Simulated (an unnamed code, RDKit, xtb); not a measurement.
# C3H7FOSi: which of the isomers drawn lies lowest?

A sample of isomers of C3H7FOSi is drawn. Aim: find which of them has the lowest free energy at 298.15 K, then its properties. The sample is small against all isomers, and the most stable one of this formula need not be in it.

Plan: many cheap relaxations first (GFN2-xTB), then density-functional screening, relaxation at B3LYP/def2-SVP, vibrations (at GFN2-xTB) and a final energy. The numbers are computed, not measured.

## 1. Possible bonding patterns

Isomers were taken from a list of plausible structures; this is a sample, not all of them. That gives 14 candidates.

| label | SMILES | spin |
| --- | --- | --- |
| c137 | F[C@@H]1CO[SiH2]C1 | singlet |
| c248 | O[Si@@H]1CC[C@@H]1F | singlet |
| c254 | O=C[C@H](F)C[SiH3] | singlet |
| c514 | O[SiH2]/C=C\CF | singlet |
| c583 | F[C@@H]1OCC[SiH2]1 | singlet |
| c606 | C=C[C@H](F)[SiH2]O | singlet |
| c766 | C[C@]1(F)OC[SiH2]1 | singlet |
| c809 | C[Si@@H]1OC[C@H]1F | singlet |
| c833 | C[C@@H]1O[SiH2][C@@H]1F | singlet |
| c835 | FC/C=C\O[SiH3] | singlet |
| c886 | F[Si@@H]1CCCO1 | singlet |
| c904 | O=C[C@H]([SiH3])CF | singlet |
| c942 | O[SiH2]/C=C/CF | singlet |
| c945 | CC(=O)[C@H](F)[SiH3] | singlet |

Candidates are built by distance geometry, with a force field where one applies, in up to four conformers (letters a to d).

## 2. Search with GFN2-xTB

All 33 starts are relaxed the same way. One of them, c248a (taken from a list of plausible isomers, embedded by distance geometry and MMFF94), in full:

Contents of start.xyz:

```xyz
13
c248a
C     -0.544369    -0.506192    -1.588602
C      0.199312    -1.815985    -2.136183
C      0.424691    -2.432175    -0.748739
F     -0.630403    -3.179171    -0.307013
O     -0.302820    -0.519550     1.425308
Si     0.528987    -0.705683    -0.037189
H     -1.026102    -1.069806     1.592005
H      1.851766    -0.048963    -0.093217
H     -0.359601     0.430391    -2.154194
H     -1.576918    -0.552795    -1.392830
H      1.123393    -1.550021    -2.723930
H     -0.489000    -2.381947    -2.862545
H      1.345865    -3.007436    -0.696281
```

Started as:

```
$ xtb start.xyz --gfn 2 --opt
```

Standard output (excerpt; [...] marks lines left out):

```text
* xtb version 6.7.1
[...]
          :  # basis functions                  37          :
[...]
          :  # electrons                        36          :
[...]
          :  Hamiltonian                  GFN2-xTB          :
[...]
          :  net charge                          0          :
          :  unpaired electrons                  0          :
[...]
   *** convergence criteria satisfied after 14 iterations ***
[...]
   *** GEOMETRY OPTIMIZATION CONVERGED AFTER 17 ITERATIONS ***
[...]
   *** convergence criteria satisfied after 3 iterations ***
[...]
         ::                     SUMMARY                     ::
         :::::::::::::::::::::::::::::::::::::::::::::::::::::
         :: total energy             -20.538966369112 Eh    ::
         :: gradient norm              0.000678877450 Eh/a0 ::
         :: HOMO-LUMO gap              5.293043010565 eV    ::
         ::.................................................::
         :: SCC energy               -20.716989297768 Eh    ::
         :: -> isotropic ES            0.053320177175 Eh    ::
         :: -> anisotropic ES          0.000664448656 Eh    ::
         :: -> anisotropic XC          0.000954239926 Eh    ::
         :: -> dispersion             -0.007684585855 Eh    ::
         :: repulsion energy           0.178022928655 Eh    ::
         :: add. restraining           0.000000000000 Eh    ::
         :: total charge               0.000000000000 e     ::
         :::::::::::::::::::::::::::::::::::::::::::::::::::::
[...]
        18        2.0000           -0.3821078             -10.3977 (HOMO)
        19                         -0.1875920              -5.1046 (LUMO)
[...]
     #   Z          covCN         q      C6AA      α(0)
     1   6 C        3.720    -0.171    23.957     6.991
     2   6 C        4.069    -0.072    21.784     6.629
     3   6 C        3.574     0.021    20.993     6.661
     4   9 F        0.786    -0.289    12.199     4.126
     5   8 O        1.576    -0.449    21.876     6.311
     6  14 Si       3.712     0.540    96.144    18.775
     7   1 H        0.809     0.332     0.632     1.249
     8   1 H        0.922    -0.051     4.109     3.170
     9   1 H        0.925     0.023     2.681     2.561
    10   1 H        0.925     0.035     2.513     2.479
    11   1 H        0.925     0.023     2.681     2.560
    12   1 H        0.925     0.043     2.412     2.429
    13   1 H        0.924     0.014     2.820     2.626
[...]
     #   Z sym  total        # sym  WBO       # sym  WBO       # sym  WBO
 ---------------------------------------------------------------------------
     1   6 C    3.981 --     2 C    1.022     9 H    0.988    10 H    0.980
                             6 Si   0.872
     2   6 C    3.995 --     1 C    1.022     3 C    1.019    11 H    0.985
                            12 H    0.980
     3   6 C    3.841 --     2 C    1.019    13 H    0.983     4 F    0.921
                             6 Si   0.803
     4   9 F    0.979 --     3 C    0.921
     5   8 O    2.224 --     6 Si   1.233     7 H    0.868
     6  14 Si   3.802 --     5 O    1.233     1 C    0.872     8 H    0.871
                             3 C    0.803
     7   1 H    0.890 --     5 O    0.868
     8   1 H    0.997 --     6 Si   0.871
     9   1 H    0.999 --     1 C    0.988
[...]
molecular dipole:
                 x           y           z       tot (Debye)
 q only:        0.150       0.824       0.135
   full:        0.019       0.514      -0.274       1.482
molecular quadrupole (traceless):
[...]
          | TOTAL ENERGY              -20.538966369112 Eh   |
          | GRADIENT NORM               0.000678877450 Eh/α |
          | HOMO-LUMO GAP               5.293043010565 eV   |
           -------------------------------------------------
[...]
```

## 3. What the search left

33 of the 33 relaxations converged; 4 ended on a minimum already found. 29 distinct structures remain, the lowest 22 here:

| label | start | SMILES after | spin | energy (kcal/mol) |
| --- | --- | --- | --- | --- |
| c886a | drawn | F[Si@@H]1CCCO1 | singlet | 0.0 |
| c886b | drawn | F[Si@@H]1CCCO1 | singlet | 0.1 |
| c137a | drawn | F[C@@H]1CO[SiH2]C1 | singlet | 36.8 |
| c835a | drawn | FC/C=C\O[SiH3] | singlet | 51.6 |
| c833a | drawn | C[C@@H]1O[SiH2][C@@H]1F | singlet | 53.5 |
| c835b | drawn | FC/C=C\O[SiH3] | singlet | 54.3 |
| c248a | drawn | O[Si@@H]1CC[C@@H]1F | singlet | 56.8 |
| c514a | drawn | O[SiH2]/C=C\CF | singlet | 61.2 |
| c942c | drawn | O[SiH2]/C=C/CF | singlet | 61.3 |
| c942a | drawn | O[SiH2]/C=C/CF | singlet | 61.4 |
| c514c | drawn | O[SiH2]/C=C\CF | singlet | 61.5 |
| c514d | drawn | O[SiH2]/C=C\CF | singlet | 61.9 |
| c606a | drawn | C=C[C@H](F)[SiH2]O | singlet | 61.9 |
| c606b | drawn | C=C[C@H](F)[SiH2]O | singlet | 62.0 |
| c606d | drawn | C=C[C@H](F)[SiH2]O | singlet | 62.1 |
| c514b | drawn | O[SiH2]/C=C\CF | singlet | 62.1 |
| c809a | drawn | C[Si@@H]1OC[C@H]1F | singlet | 62.6 |
| c606c | drawn | C=C[C@H](F)[SiH2]O | singlet | 63.0 |
| c583a | drawn | F[C@@H]1OCC[SiH2]1 | singlet | 74.3 |
| c945a | drawn | CC(=O)[C@H](F)[SiH3] | singlet | 77.2 |
| c945b | drawn | CC(=O)[C@H](F)[SiH3] | singlet | 80.8 |
| c904d | drawn | O=C[C@H]([SiH3])CF | singlet | 82.7 |

## 4. Second filter: single points

A choice of the minima (the low ones first, few conformers of a pattern, up to a cap) and the lowest that fell apart get a single point at r2SCAN-D4/def2-SVP on the tight-binding geometry, and one at HF/STO-3G for comparison. The lowest singlets are also tried as triplets at the same geometry (label ending in t). The first, c886a:

Contents of input.yaml:

```yaml
crystal:
  periodic: [false, false, false]
  atoms:
    - {symbol: C, position_ang: [0.648756, -0.996279, 0.089636]}
    - {symbol: C, position_ang: [-0.842145, -1.322190, -0.039260]}
    - {symbol: C, position_ang: [-1.363320, -1.631003, 1.368671]}
    - {symbol: F, position_ang: [2.049807, -1.365747, 2.631851]}
    - {symbol: O, position_ang: [-0.363938, -2.309565, 2.101874]}
    - {symbol: Si, position_ang: [1.146027, -2.123131, 1.534292]}
    - {symbol: H, position_ang: [1.776931, -3.401106, 1.301061]}
    - {symbol: H, position_ang: [0.787577, 0.052359, 0.357437]}
    - {symbol: H, position_ang: [1.166987, -1.161582, -0.850563]}
    - {symbol: H, position_ang: [-1.414107, -0.511407, -0.490199]}
    - {symbol: H, position_ang: [-0.959470, -2.213703, -0.657507]}
    - {symbol: H, position_ang: [-1.608565, -0.706766, 1.901989]}
    - {symbol: H, position_ang: [-2.250680, -2.268032, 1.344381]}
basis:
  gaussian:
    orbitals: def2-SVP
total_charge: 0
hamiltonian:
  xc: {name: r2SCAN}
  dispersion: d4
scf:
  lower_state_search: "off"
```

Started as:

```
$ dft run input.yaml --threads 2 --pin off --max-ram 4350MiB --events-out events.jsonl --progress --plain --runs-dir runs
```

Standard output (excerpt; [...] marks lines left out):

```text
Warning: RAYON_NUM_THREADS=2 ignored (pool sized by the plan → 2); use --threads N
Functional definition: r2SCAN
  name "r2SCAN"
[...]
1367 factors; their error is unknown
[...]
mean field -15855.95199230 eV, -582.6954881666 hartree, gradient 5.4e-6 eV, S^2 0.000000; 0 other end points of the search recorded, 0 dependent functions left out
reference -15855.95200260 eV, -582.6954885453 hartree; 28, 28 occupied and 95, 95 virtual orbitals, 1367 factors
Total energy: -15856.02446446 eV, -582.6981514695 hartree
Checks for a lower state left out: stability, starts, cluster_reference, orbital_swaps, neighbouring_geometries, increment
```

Wall time 2.2 s (2 threads of Intel Xeon, shared host).

Relative energies in kcal/mol, each column from its lowest structure that stays in one piece:

| label | SMILES | spin | GFN2-xTB | HF/STO-3G | r2SCAN-D4/def2-SVP |
| --- | --- | --- | --- | --- | --- |
| c886b | F[Si@@H]1CCCO1 | singlet | 0.1 | 0.0 | 0.0 |
| c886a | F[Si@@H]1CCCO1 | singlet | 0.0 | 0.4 | 0.2 |
| c137a | F[C@@H]1CO[SiH2]C1 | singlet | 36.8 | 22.6 | 49.4 |
| c835a | FC/C=C\O[SiH3] | singlet | 51.6 | 73.6 | 75.0 |
| c886bt | F[Si@@H]1CCCO1 | triplet | – | – | 178.3 |
| c137at | F[C@@H]1CO[SiH2]C1 | triplet | – | – | 199.9 |

## 5. Refinement at B3LYP/def2-SVP

3 candidates are relaxed at B3LYP/def2-SVP (chosen among the lowest in one piece, one conformer a pattern). The first, c886b:

Contents of input.yaml:

```yaml
crystal:
  periodic: [false, false, false]
  atoms:
    - {symbol: C, position_ang: [-0.130907, -1.180582, -0.411166]}
    - {symbol: C, position_ang: [-1.362347, -0.463949, 0.156055]}
    - {symbol: C, position_ang: [-0.866257, 0.478093, 1.256955]}
    - {symbol: F, position_ang: [1.510671, 1.011002, -1.504696]}
    - {symbol: O, position_ang: [0.358832, 1.054108, 0.853769]}
    - {symbol: Si, position_ang: [1.215008, 0.141684, -0.182423]}
    - {symbol: H, position_ang: [2.505301, -0.235842, 0.346737]}
    - {symbol: H, position_ang: [0.091518, -2.069887, 0.177855]}
    - {symbol: H, position_ang: [-0.300485, -1.506082, -1.434244]}
    - {symbol: H, position_ang: [-2.109755, -1.153987, 0.546925]}
    - {symbol: H, position_ang: [-1.821037, 0.135958, -0.631260]}
    - {symbol: H, position_ang: [-1.568980, 1.291223, 1.451050]}
    - {symbol: H, position_ang: [-0.697335, -0.072620, 2.189167]}
basis:
  gaussian: {orbitals: def2-SVP}
hamiltonian: {xc: {name: B3LYP}}
scf: {lower_state_search: "off"}
relax: {f_tol: 0.006}
```

Started as:

```
$ dft run input.yaml --threads 2 --pin off --max-ram 4350MiB --events-out events.jsonl --progress --plain --runs-dir runs
```

Standard output (excerpt; [...] marks lines left out):

```text
Warning: RAYON_NUM_THREADS=2 ignored (pool sized by the plan → 2); use --threads N
[...]
Functional definition: B3LYP
  name "B3LYP"
[...]
1327 factors; integrals over basis functions are off by at most 4.0e-4 eV
[...]
mean field -15861.33546687 eV, -582.8933272083 hartree, gradient 7.3e-6 eV, S^2 0.000000; 0 other end points of the search recorded, 0 dependent functions left out
[...]
reference -15861.33571076 eV, -582.8933361711 hartree; 28, 28 occupied and 95, 95 virtual orbitals, 1327 factors
relax step   1: F+E_penalty+E_count = -15861.33546687 eV  Δ(F+E_penalty+E_count) = +0.000e0 eV  max|allowed force component| = 9.461e-1 eV/Å  Δτ_max = 0.0000 Å  (14 SCF iters, accepted)
[...]
relax step   7: F+E_penalty+E_count = -15861.44533908 eV  Δ(F+E_penalty+E_count) = -8.519e-5 eV  max|allowed force component| = 7.215e-3 eV/Å  Δτ_max = 0.0078 Å  (13 SCF iters, accepted)
[...]
Atom 4 at     0.419423     0.991776     0.991296 Å, force    -0.000901     0.000223     0.000771 eV/Å
Atom 5 at     1.208047     0.128064    -0.197472 Å, force    -0.001211     0.000357    -0.000891 eV/Å
Atom 6 at     2.583238    -0.236332     0.208192 Å, force     0.000638    -0.001358    -0.000170 eV/Å
Atom 7 at     0.135999    -2.059611     0.254986 Å, force     0.000280    -0.000744     0.000455 eV/Å
Atom 8 at    -0.246368    -1.581891    -1.414906 Å, force     0.000744    -0.000438    -0.000395 eV/Å
Atom 9 at    -2.151849    -1.108145     0.469500 Å, force    -0.000074    -0.000465     0.000193 eV/Å
Atom 10 at    -1.760418     0.189674    -0.673164 Å, force    -0.000359    -0.000300    -0.001092 eV/Å
Atom 11 at    -1.571551     1.321332     1.446023 Å, force    -0.000657    -0.000151     0.000389 eV/Å
Atom 12 at    -0.830382    -0.090372     2.239214 Å, force     0.000185    -0.000702     0.000545 eV/Å
Dipole moment:    -0.294865    -0.431755     0.131883 e Å
Checks for a lower state left out: stability, starts, cluster_reference, orbital_swaps, neighbouring_geometries, increment
```

Run time: 26 s. Hardware: 2 threads of Intel Xeon, shared host.

Energy change by step (eV): 0.0000, -0.0818, -0.1029, -0.1071, -0.1091, -0.1098, -0.1099, -0.1099.

After the run. Bond lengths: C1–C2 1.549 Å, C2–C3 1.542 Å, C3–O5 1.430 Å, C1–Si6 1.878 Å, F4–Si6 1.628 Å, O5–Si6 1.668 Å, Si6–H7 1.479 Å, C1–H8 1.105 Å, C1–H9 1.100 Å, C2–H10 1.102 Å, C2–H11 1.103 Å, C3–H12 1.102 Å, C3–H13 1.106 Å. Some angles: C1–C2–C3 107.9°, C2–C1–Si6 100.1°, C2–C3–O5 109.3°, C3–O5–Si6 113.1°, C1–Si6–F4 112.1°, C1–Si6–O5 96.3°, F4–Si6–O5 110.4°, C1–C2–H10 112.8°, C1–C2–H11 109.2°, C3–C2–H10 110.8°.

## 6. The relaxed candidates

| label | spin | r2SCAN-D4/def2-SVP (kcal/mol) | B3LYP/def2-SVP, relaxed (kcal/mol) | time |
| --- | --- | --- | --- | --- |
| c886b | singlet | 0.0 | 0.0 | 26 s |
| c137a | singlet | 49.4 | 48.1 | 23 s |
| c835a | singlet | 75.0 | 67.3 | 70 s |

c886b: Bond lengths: C1–C2 1.549 Å, C2–C3 1.542 Å, C3–O5 1.430 Å, C1–Si6 1.878 Å, F4–Si6 1.628 Å, O5–Si6 1.668 Å, Si6–H7 1.479 Å, C1–H8 1.105 Å, C1–H9 1.100 Å, C2–H10 1.102 Å, C2–H11 1.103 Å, C3–H12 1.102 Å, C3–H13 1.106 Å. Some angles: C1–C2–C3 107.9°, C2–C1–Si6 100.1°, C2–C3–O5 109.3°, C3–O5–Si6 113.1°, C1–Si6–F4 112.1°, C1–Si6–O5 96.3°, F4–Si6–O5 110.4°, C1–C2–H10 112.8°, C1–C2–H11 109.2°, C3–C2–H10 110.8°.

c137a: Bond lengths: C1–C2 1.541 Å, C1–C3 1.531 Å, C1–F4 1.385 Å, C2–O5 1.420 Å, C3–Si6 1.899 Å, O5–Si6 1.690 Å, C1–H7 1.105 Å, C2–H8 1.108 Å, C2–H9 1.102 Å, Si6–H10 1.489 Å, Si6–H11 1.490 Å, C3–H12 1.104 Å, C3–H13 1.100 Å. Some angles: C1–C2–O5 108.6°, C2–C1–C3 108.0°, C2–C1–F4 109.4°, C3–C1–F4 112.5°, C1–C3–Si6 101.1°, C2–O5–Si6 112.8°, C3–Si6–O5 95.2°, C1–C2–H8 108.2°, C1–C2–H9 111.6°, O5–C2–H8 111.3°.

c835a: Bond lengths: C1–C2 1.494 Å, C2–C3 1.339 Å, C1–F4 1.390 Å, C3–O5 1.359 Å, O5–Si6 1.684 Å, C1–H7 1.102 Å, C1–H8 1.106 Å, C2–H9 1.094 Å, C3–H10 1.099 Å, Si6–H11 1.492 Å, Si6–H12 1.490 Å, Si6–H13 1.483 Å. Some angles: C1–C2–C3 124.9°, C2–C1–F4 110.5°, C2–C3–O5 123.2°, C3–O5–Si6 127.5°, C1–C2–H9 117.3°, C3–C2–H9 117.8°, C2–C1–H7 110.8°, C2–C1–H8 110.9°, F4–C1–H7 108.9°, F4–C1–H8 107.2°.

## 7. Are they minima? Harmonic frequencies

The lowest few in one piece go on as finalists. In this search the thermal terms come from GFN2-xTB at its own nearest minimum. The first, c886b:

Contents of start.xyz:

```xyz
13
c886b
C     -0.106987    -1.198654    -0.393377
C     -1.345476    -0.434413     0.136553
C     -0.880815     0.476735     1.290684
F      1.371366     1.030956    -1.542805
O      0.419423     0.991776     0.991296
Si     1.208047     0.128064    -0.197472
H      2.583238    -0.236332     0.208192
H      0.135999    -2.059611     0.254986
H     -0.246368    -1.581891    -1.414906
H     -2.151849    -1.108145     0.469500
H     -1.760418     0.189674    -0.673164
H     -1.571551     1.321332     1.446023
H     -0.830382    -0.090372     2.239214
```

Started as:

```
$ xtb start.xyz --gfn 2 --ohess tight
```

Standard output (excerpt; [...] marks lines left out):

```text
* xtb version 6.7.1
[...]
          :  # basis functions                  37          :
[...]
          :  # electrons                        36          :
[...]
          :  Hamiltonian                  GFN2-xTB          :
[...]
          :  net charge                          0          :
          :  unpaired electrons                  0          :
[...]
   *** convergence criteria satisfied after 12 iterations ***
[...]
   *** GEOMETRY OPTIMIZATION CONVERGED AFTER 11 ITERATIONS ***
[...]
   *** convergence criteria satisfied after 3 iterations ***
[...]
         ::                     SUMMARY                     ::
         :::::::::::::::::::::::::::::::::::::::::::::::::::::
         :: total energy             -20.629349050634 Eh    ::
         :: gradient norm              0.000164483572 Eh/a0 ::
         :: HOMO-LUMO gap              6.334452064128 eV    ::
         ::.................................................::
         :: SCC energy               -20.810845294925 Eh    ::
         :: -> isotropic ES            0.048954999789 Eh    ::
         :: -> anisotropic ES          0.001902387204 Eh    ::
         :: -> anisotropic XC          0.002237504905 Eh    ::
         :: -> dispersion             -0.007956121441 Eh    ::
         :: repulsion energy           0.181496244290 Eh    ::
         :: add. restraining           0.000000000000 Eh    ::
         :: total charge              -0.000000000000 e     ::
         :::::::::::::::::::::::::::::::::::::::::::::::::::::
[...]
        18        2.0000           -0.4127637             -11.2319 (HOMO)
        19                         -0.1799767              -4.8974 (LUMO)
[...]
molecular dipole:
                 x           y           z       tot (Debye)
 q only:       -0.158      -0.711       0.328
   full:       -0.525      -0.833       0.471       2.775
molecular quadrupole (traceless):
[...]
          | TOTAL ENERGY              -20.629349050636 Eh   |
          | TOTAL ENTHALPY            -20.523107444859 Eh   |
          | TOTAL FREE ENERGY         -20.561211840049 Eh   |
          | GRADIENT NORM               0.000164532055 Eh/α |
[...]
```

## 8. Zero-point energy and free-energy terms

As xtb prints them, at 298.15 K, with its own treatment of low modes:

| label | SMILES | spin | lowest mode (cm⁻¹) | zero-point (kcal/mol) | G − E (kcal/mol) |
| --- | --- | --- | --- | --- | --- |
| c886b | F[Si@@H]1CCCO1 | singlet | 92 | 62.0 | 42.8 |
| c137a | F[C@@H]1CO[SiH2]C1 | singlet | 101 | 59.8 | 40.7 |
| c835a | FC/C=C\O[SiH3] | singlet | 29 | 56.1 | 35.2 |

## 9. Last filter: a higher level

Single points at CCSD(T)/def2-SVP + MP2/def2-TZVPP - MP2/def2-SVP on the refined geometries decide the order.

c886b, CCSD(T)/def2-SVP:

Contents of input.yaml:

```yaml
crystal:
  periodic: [false, false, false]
  atoms:
    - {symbol: C, position_ang: [-0.106987, -1.198654, -0.393377]}
    - {symbol: C, position_ang: [-1.345476, -0.434413, 0.136553]}
    - {symbol: C, position_ang: [-0.880815, 0.476735, 1.290684]}
    - {symbol: F, position_ang: [1.371366, 1.030956, -1.542805]}
    - {symbol: O, position_ang: [0.419423, 0.991776, 0.991296]}
    - {symbol: Si, position_ang: [1.208047, 0.128064, -0.197472]}
    - {symbol: H, position_ang: [2.583238, -0.236332, 0.208192]}
    - {symbol: H, position_ang: [0.135999, -2.059611, 0.254986]}
    - {symbol: H, position_ang: [-0.246368, -1.581891, -1.414906]}
    - {symbol: H, position_ang: [-2.151849, -1.108145, 0.469500]}
    - {symbol: H, position_ang: [-1.760418, 0.189674, -0.673164]}
    - {symbol: H, position_ang: [-1.571551, 1.321332, 1.446023]}
    - {symbol: H, position_ang: [-0.830382, -0.090372, 2.239214]}
basis:
  gaussian:
    orbitals: def2-SVP
correlation:
  method: ccsd_t
  frozen_orbitals: {H: 0, Si: 5, F: 1, C: 1, O: 1}
```

Started as:

```
$ dft run input.yaml --threads 2 --pin off --max-ram 4350MiB --events-out events.jsonl --progress --plain --runs-dir runs
```

Standard output (excerpt; [...] marks lines left out):

```text
Warning: RAYON_NUM_THREADS=2 ignored (pool sized by the plan → 2); use --threads N
Functional definition: HF
  name "HF"
[...]
1223 factors; integrals over basis functions are off by at most 1.5e-3 eV
[...]
mean field -15801.70129834 eV, -580.7018119363 hartree, gradient 2.0e-6 eV, S^2 0.000000; 0 other end points of the search recorded, 0 dependent functions left out
10 core orbitals not correlated: weight in the atoms' cores, before any rotation towards them, 1.000 or more for the frozen orbitals, at most 0.000 for the correlated occupied ones
reference -15801.70129834 eV, -580.7018119363 hartree; 18, 18 occupied and 95, 95 virtual orbitals, 1223 factors
second order -23.90404830 eV of doubles, -0.00000000 eV of singles
cycle   1  -24.56428259 eV  change   -6.6e-1 eV  update   1.1e-1
[...]
cycle   9  -25.28723843 eV  change   -8.1e-6 eV  update   1.5e-5
perturbative correction -0.66594809 eV, -0.0244731409 hartree
Total energy: -15827.65448486 eV, -581.6555739492 hartree
```

Wall time 14 s (2 threads of Intel Xeon, shared host); peak memory 0.81 GiB.

(Part 1 of 2 ends here.)
